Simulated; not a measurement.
# C4N: the cost of one run

Computed with an electronic-structure code (DFT PBE, scalar-relativistic, plane waves, PAW, unless a step's input says otherwise).

## (1) Starting point

The structure is cubic, space group I-43m (No. 217). The conventional cell has a = 5.283 Å, b = 5.283 Å, c = 5.283 Å, α = 90.00°, β = 90.00°, γ = 90.00°. C (site symmetry 3m) is surrounded by 1 N at 1.57 Å. Around N (site symmetry -43m) lie 4 C at 1.57 Å.

As a file:

```
C N
1.0
    -2.64149    2.64149    2.64149
     2.64149   -2.64149    2.64149
     2.64149    2.64149   -2.64149
C N
4 1
Direct
  0.00000 0.65750 0.00000
  0.34250 0.34250 0.34250
  0.00000 0.00000 0.65750
  0.65750 0.00000 0.00000
  0.00000 0.00000 0.00000
```

Recipe of the guess: species swapped into a database cell of SiF4 (I-43m, No. 217), with N on the Si sites and C on the F sites. Its size is a rough estimate.

## (2) A first look at the guess

The input, input.yaml:

```yaml
crystal:
  lattice:
    - [-2.64148623, 2.64148623, 2.64148623]
    - [2.64148623, -2.64148623, 2.64148623]
    - [2.64148623, 2.64148623, -2.64148623]
  atoms:
    - { symbol: C, position: [0.0, 0.65750057, 0.0] }
    - { symbol: C, position: [0.34249943, 0.34249943, 0.34249943] }
    - { symbol: C, position: [0.0, 0.0, 0.65750057] }
    - { symbol: C, position: [0.65750057, 0.0, 0.0] }
    - { symbol: "N", position: [0.0, 0.0, 0.0] }
basis:
  ecutwfc: 420
kpoints:
  mp_grid: { grid: [6, 6, 6] }
hamiltonian:
  xc: pbe
scf:
  occupations: { method: gaussian, width: 0.1 }
  lower_state_search: "off"
output:
  forces: true
  stress: true
  eigenvalues: true
```

Command:

```sh
dft run input.yaml --threads 1 --pin off --max-ram 2560MiB --backend cpu --events-out ev --progress --plain --runs-dir out
```

**Question.** How long does this run take on 1 thread of Intel Xeon Platinum 8488C (Sapphire Rapids), shared host, and how much memory does it need?

About 1.2 s, with a peak of 0.37 GiB.
